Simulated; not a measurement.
# PbSeS: the cost of one run

Computed with an electronic-structure code (DFT PBE+D3(BJ), scalar-relativistic, plane waves, PAW, unless a step's input says otherwise).

### Step 1. The structure to begin with

It takes space group P3m1 (No. 156, trigonal). The conventional cell has a = 3.341 Å, b = 3.341 Å, c = 23.137 Å, α = 90.00°, β = 90.00°, γ = 120.00°. Pb (site symmetry 3m) has 3 S at 2.49 Å and 3 Se at 2.49 Å as nearest neighbours. S (site symmetry 3m) has 3 Pb at 2.49 Å as nearest neighbours. Se (site symmetry 3m) has 3 Pb at 2.49 Å as nearest neighbours.

Coordinates:

```cif
data_structure
_symmetry_space_group_name_H-M 'P 1'
_symmetry_Int_Tables_number 1
_cell_length_a 3.3413
_cell_length_b 3.3413
_cell_length_c 23.1369
_cell_angle_alpha 90.000
_cell_angle_beta 90.000
_cell_angle_gamma 120.000
_cell_volume 223.70
loop_
_atom_site_label
_atom_site_type_symbol
_atom_site_fract_x
_atom_site_fract_y
_atom_site_fract_z
_atom_site_occupancy
Pb1 Pb 0.00000 0.00000 0.50000 1
S1 S 0.33333 0.66667 0.56779 1
Se1 Se 0.33333 0.66667 0.43221 1
```

Free-standing sheet.

### Step 2. Relaxing the sheet and its cell in the plane

Contents of input.yaml:

```yaml
crystal:
  lattice:
    - [3.34126976, 0.0, 0.0]
    - [-1.67063488, 2.89362449, 0.0]
    - [0.0, 0.0, 23.1368566705]
  atoms:
    - { symbol: Pb, position: [0.0, 0.0, 0.5] }
    - { symbol: S, position: [0.33333333, 0.66666667, 0.5677891711] }
    - { symbol: Se, position: [0.33333333, 0.66666667, 0.4322108289] }
basis:
  ecutwfc: 420.0
  fft_grid_basis: typed
kpoints:
  mp_grid: { grid: [12, 12, 1] }
hamiltonian:
  xc: pbe
  dispersion: d3bj
  pseudopotentials: { kind: paw }
scf:
  occupations: { method: gaussian, width: 0.05 }
output:
  forces: true
  eigenvalues: true
  stress: true
efield:
  axis: 3
  dipole_correction: true
  ramp_width: 0.04
relax:
  adjacent_minimum: "off"
  f_tol: 0.02
  max_steps: 60
  cell: { fix: [c, alpha, beta], stress_tol: 0.05 }
```

Command:

```bash
> dft run input.yaml --threads 1 --pin off --max-ram 2211MiB --backend cpu --events-out ev --progress --plain --runs-dir out
```

What time and memory should one allow on 1 thread of Arm Neoverse N1, shared host?

About 2.7 min, with a peak of 0.5 GiB.
